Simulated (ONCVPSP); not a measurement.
**Copper: generating and testing an ONCV potential**

Aim: build the potential from the settings below, then test how well it stands in for the atom: other configurations, scattering, ghost states and the plane-wave cutoff that it needs.

Program: ONCVPSP 4.0.1.1 (patched build). Reference atom: LDA (Perdew-Wang 92), scalar-relativistic, spherical and spin-unpolarised. All values are calculated.

## (1) The design

Typed settings, in words:

* element: copper (Cu, Z = 29)
* type: optimised norm-conserving Vanderbilt (ONCV)
* frozen core: [Ne] 3s2
* valence charge: 17
* reference configuration: 3p6 3d10 4s0.75 4p0.25
* partial waves: 4s: rc 1.75 bohr, ncon 4, nbas 7, qcut 3.7 1/bohr, 2 projectors, debl 1 Ha; 3p+4p: rc 1.50 bohr, ncon 4, nbas 7, qcut 7.1 1/bohr, 2 projectors; 3d: rc 0.80 bohr, ncon 4, nbas 9, qcut 15.6 1/bohr, 2 projectors, debl 3.9 Ha
* local potential: polynomial inside 0.70 bohr (lpopt 5, dvloc0 1 Ha)
* core correction: not asked for

The nodes and maxima of the atom's own shells, from an earlier all-electron run, set the scale for the radii.

All-electron outer shells of the reference configuration (LDA (PZ), scalar-relativistic, ld1.x):

| shell | level (eV) | outermost node (bohr) | outermost maximum (bohr) |
| --- | --- | --- | --- |
| 2p | -916.99 | – | 0.16 |
| 3s | -114.73 | 0.29 | 0.61 |
| 3p | -72.62 | 0.26 | 0.62 |
| 3d | -5.90 | – | 0.60 |
| 4s | -5.29 | 0.89 | 2.24 |
| 4p | -1.14 | 0.97 | 3.43 |

## (2) The generation run

Contents of Cu.dat:

```
# ATOM AND REFERENCE CONFIGURATION
# atsym  z   nc   nv     iexc    psfile
  Cu 29.00    4    4  -001012      upf
#
#   n    l    f
    1    0    2.00
    2    0    2.00
    2    1    6.00
    3    0    2.00
    3    1    6.00
    3    2   10.00
    4    0    0.75
    4    1    0.25
#
# PSEUDOPOTENTIAL AND OPTIMIZATION
# lmax
    2
#
#   l,   rc,      ep,       ncon, nbas, qcut
    0    1.75    0.00    4    7    3.70
    1    1.50    0.00    4    7    7.10
    2    0.80    0.00    4    9   15.60
#
# LOCAL POTENTIAL
# lloc, lpopt,  rc(5),   dvloc0
    4    5    0.70    1.00
#
# VANDERBILT-KLEINMAN-BYLANDER PROJECTORs
# l, nproj, debl
    0    2    1.00
    1    2    0.50
    2    2    3.90
#
# MODEL CORE CHARGE
# icmod, fcfact, rcfact
    0    0.00    0.00
#
# LOG DERIVATIVE ANALYSIS
# epsh1, epsh2, depsh
   -4.00    5.00    0.02
#
# OUTPUT GRID
# rlmax, drl
    6.00    0.01
#
# TEST CONFIGURATIONS
# ncnf
    4
# nvcnf
#   n    l    f
    4
    3    1    6.00
    3    2   10.00
    4    0    1.00
    4    1    0.00
#
    4
    3    1    6.00
    3    2   10.00
    4    0    0.00
    4    1    0.00
#
    4
    3    1    6.00
    3    2    9.00
    4    0    0.00
    4    1    0.00
#
    4
    3    1    5.00
    3    2   10.00
    4    0    1.00
    4    1    0.00
#
```

Started as:

```sh
$ oncvpsp.x < Cu.dat > Cu.out
```

What the program wrote to Cu.out (without the consistency checks and plot data):

```text
ONCVPSP  (Optimized Norm-Conservinng Vanderbilt PSeudopotential)
scalar-relativistic version 4.0.1.1, modified

#   n    l    f        energy (Ha)
    1    0    2.00    -3.2464137E+02
    2    0    2.00    -3.8988751E+01
    2    1    6.00    -3.3698163E+01
    3    0    2.00    -4.2164253E+00
    3    1    6.00    -2.6687512E+00
    3    2   10.00    -2.1704459E-01
    4    0    0.75    -1.9406681E-01
    4    1    0.25    -4.1681010E-02

Reference configufation results
  iterations    32
  all-electron total energy (Ha)   -1.65222584D+03

Begin loop to  construct optimized pseudo wave functions
and semi-local pseudopoentials for all angular momenta

   Wellstate for l =  0  n =  5
     eigenvalue =   0.8059
     asymptotic potential =   1.3059
     half-point radius =  4.0058

Calculating optimized projector #   1

 for l=   0

    Fraction of norm inside rc  0.154892
    Optimizing pswf for qcut=   3.69 a_B^-1,  ecut=   6.81 Ha
    Residual kinetic energy error=  1.80D-04 Ha

    Energy error per electron        Cutoff
         Ha          eV             Ha
         0.01000     0.27211        3.29
         0.00100     0.02721        5.31
         0.00010     0.00272       10.34
         0.00001     0.00027       37.37

Calculating optimized projector #   2

 for l=   0

    Fraction of norm inside rc  0.164126
    Optimizing pswf for qcut=   3.69 a_B^-1,  ecut=   6.81 Ha
    Residual kinetic energy error=  4.03D-03 Ha

    Energy error per electron        Cutoff
         Ha          eV             Ha
         0.01000     0.27211        4.62
         0.00100     0.02721       26.44
         0.00010     0.00272       52.35
         0.00001     0.00027       60.21

Calculating optimized projector #   1

 for l=   1

    Fraction of norm inside rc  0.975678
    Optimizing pswf for qcut=   7.09 a_B^-1,  ecut=  25.14 Ha
    Residual kinetic energy error=  2.42D-03 Ha

    Energy error per electron        Cutoff
         Ha          eV             Ha
         0.01000     0.27211       22.05
         0.00100     0.02721       36.72
         0.00010     0.00272       65.92
         0.00001     0.00027       91.75

Calculating optimized projector #   2

 for l=   1

    Fraction of norm inside rc  0.016711
    Optimizing pswf for qcut=   7.09 a_B^-1,  ecut=  25.14 Ha
    Residual kinetic energy error=  2.13D-04 Ha

    Energy error per electron        Cutoff
         Ha          eV             Ha
         0.01000     0.27211       14.27
         0.00100     0.02721       21.32
         0.00010     0.00272       27.43
         0.00001     0.00027       68.26

   Wellstate for l =  2  n =  5
     eigenvalue =   3.6830
     asymptotic potential =   4.1830
     half-point radius =  2.4978

Calculating optimized projector #   1

 for l=   2

    Fraction of norm inside rc  0.452355
    Optimizing pswf for qcut=  15.58 a_B^-1,  ecut= 121.40 Ha
    Residual kinetic energy error=  3.95D-04 Ha

    Energy error per electron        Cutoff
         Ha          eV             Ha
         0.01000     0.27211       95.49
         0.00100     0.02721      112.84
         0.00010     0.00272      315.82
         0.00001     0.00027      768.77

Calculating optimized projector #   2

 for l=   2

    Fraction of norm inside rc  0.055746
    Optimizing pswf for qcut=  15.58 a_B^-1,  ecut= 121.40 Ha
    Residual kinetic energy error=  2.60D-04 Ha

    Energy error per electron        Cutoff
         Ha          eV             Ha
         0.01000     0.27211       89.64
         0.00100     0.02721      110.82
         0.00010     0.00272      135.77
         0.00001     0.00027      332.52

Construct Vanderbilt / Kleinmman-Bylander projectors

B matrix Hermiticity error, ll=   0
   1   2    3.7775E-05

  Orthonormal projector coefficients  1.5575E+01  2.4229E+00

B matrix Hermiticity error, ll=   1
   1   2    1.3529E-04

  Orthonormal projector coefficients  1.5567E+01 -2.6314E+00

B matrix Hermiticity error, ll=   2
   1   2   -4.9397E-04

  Orthonormal projector coefficients -1.6935E+01 -5.2249E+00

Pseudoatom total energy -146.694281

Diagnostic tests using Vanderbilt-Kleinman-Bylander pseudopotentials
  1 or more projectors used as specified by nproj input data

   l    rcore       rmatch      e in        delta e   norm test  slope test

   0   1.7598629   1.8132961  -0.1940668   0.0000000   1.0000186   1.0000138
   0   1.7598629   1.8132961   0.8059332   0.0000066   1.0001269   1.0001269

   1   1.5063689   1.5521055  -2.6687512  -0.0000011   1.0002125   1.0002012
   1   1.5063689   1.5521055  -0.0416810   0.0000015   1.0000365   1.0000318

   2   0.8037914   0.8281963  -0.2170446   0.0000221   1.0001477   1.0001212
   2   0.8037914   0.8281963   3.6829554  -0.0000432   1.0005341   1.0005341

 Testing for bound ghosts
   n   l    E NL Schr. Eq   E Basis Diag.   E Cutoff

       0                       -5.526352     59.93  WARNING - GHOST(-)
   1   0       -0.194067       -0.165933     59.93

   2   1       -2.668752       -2.668740     99.00
   3   1       -0.041680        0.130163     99.00

   3   2       -0.217022       -0.147441    684.86

 Testing for highly-localized positive-energy ghosts
       l    <radius>/rc     E Basis Diag.   E Cutoff

       1        0.927704       29.349166     99.00  WARNING - GHOST(+)

Test configuration 0

   n   l     f        eae           eps        diff
   1   0  2.0000 -324.64137415
   2   0  2.0000  -38.98875082
   2   1  6.0000  -33.69816332
   3   0  2.0000   -4.21642526
   3   1  6.0000   -2.66875118   -2.66875229   -1.11D-06
   3   2 10.0000   -0.21704459   -0.21702248    2.21D-05
   4   0  0.7500   -0.19406681   -0.19406677    4.53D-08
   4   1  0.2500   -0.04168101   -0.04167954    1.47D-06

    Total energies and differences
      AE_ref= -1.65222584D+03  AE_tst= -1.65222584D+03  dif=  0.00D+00
      PS_ref= -1.46694281D+02  PS_tst= -1.46694281D+02  dif= -2.30D-12
      PSP excitation error=  2.30D-12

Test configuration 1

psatom: WARNING lschvkbb convergence error n,l,iter=   3   2  48
ea(ii),et,emin,emax -1.875423E-01 -2.062965E-01 -2.062965E-01 -2.062965E-01
run_config: WARNING for fully non-local PS atom, stg. 1
 WARNING no output for configuration 2

Test configuration 2

   n   l     f        eae           eps        diff
   1   0  2.0000 -324.93950587
   2   0  2.0000  -39.27851046
   2   1  6.0000  -33.98869132
   3   0  2.0000   -4.51415194
   3   1  6.0000   -2.96742625   -2.96772115   -2.95D-04
   3   2 10.0000   -0.51474213   -0.51413688    6.05D-04

    Total energies and differences
      AE_ref= -1.65222584D+03  AE_tst= -1.65195377D+03  dif=  2.72D-01
      PS_ref= -1.46694281D+02  PS_tst= -1.46421912D+02  dif=  2.72D-01
      PSP excitation error= -3.07D-04

Test configuration 3

psatom: WARNING lschvkbb convergence error n,l,iter=   3   1   3
ea(ii),et,emin,emax -4.167954E-02 -4.584750E-02 -4.584750E-02 -4.584750E-02
run_config: WARNING for fully non-local PS atom, stg. 1
 WARNING no output for configuration 4

Test configuration 4

   n   l     f        eae           eps        diff
   1   0  2.0000 -325.36473794
   2   0  2.0000  -39.58919662
   2   1  6.0000  -34.31291538
   3   0  2.0000   -4.77724639
   3   1  5.0000   -3.22458660   -3.21630071    8.29D-03
   3   2 10.0000   -0.73536438   -0.73406710    1.30D-03
   4   0  1.0000   -0.51546968   -0.51469850    7.71D-04

    Total energies and differences
      AE_ref= -1.65222584D+03  AE_tst= -1.64934312D+03  dif=  2.88D+00
      PS_ref= -1.46694281D+02  PS_tst= -1.43814178D+02  dif=  2.88D+00
      PSP excitation error=  2.61D-03
```

Wall time 6 s (1 thread of Intel Xeon Platinum 8259CL at 2.50GHz, shared host).

Partial waves on a coarse radial grid (AE all-electron, PS pseudo):

```tsv
r (bohr)	3d AE	3d PS	4s AE	4s PS
0.088	0.0782	0.0247	0.0601	0.0046
0.175	0.3103	0.1642	0.1536	0.0101
0.262	0.5665	0.4300	0.0355	0.0174
0.350	0.7694	0.7297	-0.1213	0.0278
0.438	0.8966	0.9398	-0.2256	0.0422
0.525	0.9574	1.0184	-0.2606	0.0610
0.612	0.9709	1.0034	-0.2403	0.0847
0.700	0.9531	0.9578	-0.1819	0.1138
0.788	0.9165	0.9164	-0.1024	0.1474
0.875	0.8705	0.8704	-0.0147	0.1843
0.962	0.8202	0.8201	0.0741	0.2240
1.050	0.7682	0.7681	0.1604	0.2661
1.138	0.7173	0.7172	0.2401	0.3096
1.225	0.6691	0.6690	0.3112	0.3531
1.312	0.6234	0.6233	0.3740	0.3965
1.400	0.5802	0.5801	0.4292	0.4393
1.487	0.5404	0.5403	0.4758	0.4793
1.575	0.5030	0.5029	0.5153	0.5161
1.662	0.4687	0.4687	0.5475	0.5476
1.750	0.4366	0.4366	0.5738	0.5738
1.838	0.4070	0.4069	0.5943	0.5943
1.925	0.3798	0.3798	0.6096	0.6096
2.012	0.3547	0.3547	0.6203	0.6203
2.100	0.3312	0.3312	0.6272	0.6272
2.188	0.3094	0.3094	0.6306	0.6305
2.275	0.2894	0.2894	0.6308	0.6308
```

## (3) The configuration tests of the same run

2 tests gave no usable energy difference (3p6 3d10 4s1 4p0; 3p6 3d9 4s0 4p0).

Energies count from the reference configuration 3p6 3d10 4s0.75 4p0.25; the error is all-electron less pseudo.

```csv
valence configuration,charge,ΔE all-electron (eV),error AE − PS (meV)
3p6 3d10 4s0 4p0,+1,7.403,-8.4
3p5 3d10 4s1 4p0,+1,78.443,+71
```

## (4) Does it scatter like the atom?

Taken from the files of the generation run. The phase is arctan(r·R′/R) of the radial function R, unwrapped, with energies in Ha. A pole is an energy at which the radial function vanishes at the test radius. The pseudo phase is shifted by a multiple of π to meet the all-electron one at the reference energy. Levels narrower than the energy grid can be missing from the poles. The last column is the largest difference on the grid between −0.5 and +0.5 Ha.

| channel | radius (bohr) | reference (Ha) | poles AE | poles PS | window around the reference with phases within 0.05 rad (Ha) | largest difference near zero (rad) |
| --- | --- | --- | --- | --- | --- | --- |
| s | 1.78 | -0.19 | 3.04 | 2.89 | -3.9 to 3.5 | 0.000 |
| p | 1.52 | -0.04 | -2.45 | -2.45 | the whole range | 0.000 |
| d | 0.81 | -0.22 | 4.34 | 4.34 | the whole range | 0.000 |

Phases (rad) along the scan:

```tsv
E (Ha)	p AE	p PS	s AE	s PS
-3.98	1.155	1.155	1.383	1.310
-3.50	1.007	1.008	1.305	1.282
-3.02	0.157	0.158	1.258	1.246
-2.54	-1.499	-1.499	1.205	1.198
-2.06	-1.742	-1.742	1.132	1.127
-1.58	-1.852	-1.852	1.018	1.015
-1.10	-1.946	-1.946	0.812	0.810
-0.62	-2.055	-2.055	0.389	0.388
-0.14	-2.211	-2.211	-0.339	-0.339
0.34	-2.465	-2.464	-0.912	-0.912
0.82	-2.898	-2.897	-1.194	-1.194
1.30	-3.478	-3.473	-1.341	-1.341
1.78	-3.934	-3.928	-1.432	-1.433
2.26	-4.200	-4.193	-1.495	-1.499
2.74	-4.356	-4.349	-1.544	-1.554
3.22	-4.455	-4.448	-1.586	-1.612
3.70	-4.524	-4.517	-1.625	-1.705
4.18	-4.576	-4.568	-1.666	-2.196
4.66	-4.617	-4.607	-1.714	-4.474
```

## (5) Plane-wave cutoff and ghosts

From the same output: the cutoffs (Ha) at which the residual kinetic energy of the hardest occupied pseudo-wave falls to 1 and 0.1 mHa per electron are 113 Ha and 316 Ha.

The program's own ghost test: GHOST(-) flagged for s at -150.4 eV; GHOST(+) flagged for p at 798.6 eV.

Cutoff (Ha) at which the first wave of each channel reaches a given error (Ha per electron):

```tsv
error	s	p	d
1.0e-02	3.3	22.1	95.5
3.2e-03	4.4	24.5	104.7
1.0e-03	5.3	36.7	112.8
3.2e-04	6.4	59.1	126.3
1.0e-04	10.3	65.9	315.8
3.2e-05	29.7	71.6	470.3
1.0e-05	37.4	91.8	768.8
```

## (6) What came out

```
                                                quantity                                             value
  cutoffs for 1 and 0.1 mHa per electron, occupied waves                                 113 Ha and 316 Ha
                                            bound ghosts                                   s at -150.38 eV
                                          GHOST(+) flags                                       p at 799 eV
                            largest test error (AE − PS)  +71 meV, for 3p5 3d10 4s1 4p0 (2 tests unsolved)
largest phase difference near zero energy, channels read                                         0.000 rad
```

In words: It has a bound ghost (s), a state that the atom doesn't have, and that rules the file out. By total energies transferability is fair where solved: the largest error is 71 meV on 78.4 eV, for 3p5 3d10 4s1 4p0. That test lies far up in energy; among those under 40 eV, nearer to bonding, the largest error is 8.4 meV. Of the tests 2 gave no usable energy difference, which is a warning in itself. By its cutoff, 113 Ha for the looser tolerance, it is very hard. The tighter tolerance needs 316 Ha, and converged work needs a cutoff nearer that. At the looser tolerance the 3d wave is the slowest; 3p needs 37 Ha. Near zero energy the phases of the channels with partial waves agree within 0.001 rad. The program also flags highly localised states, GHOST(+) (p). These are tests on the free atom; a crystal test is still owed.
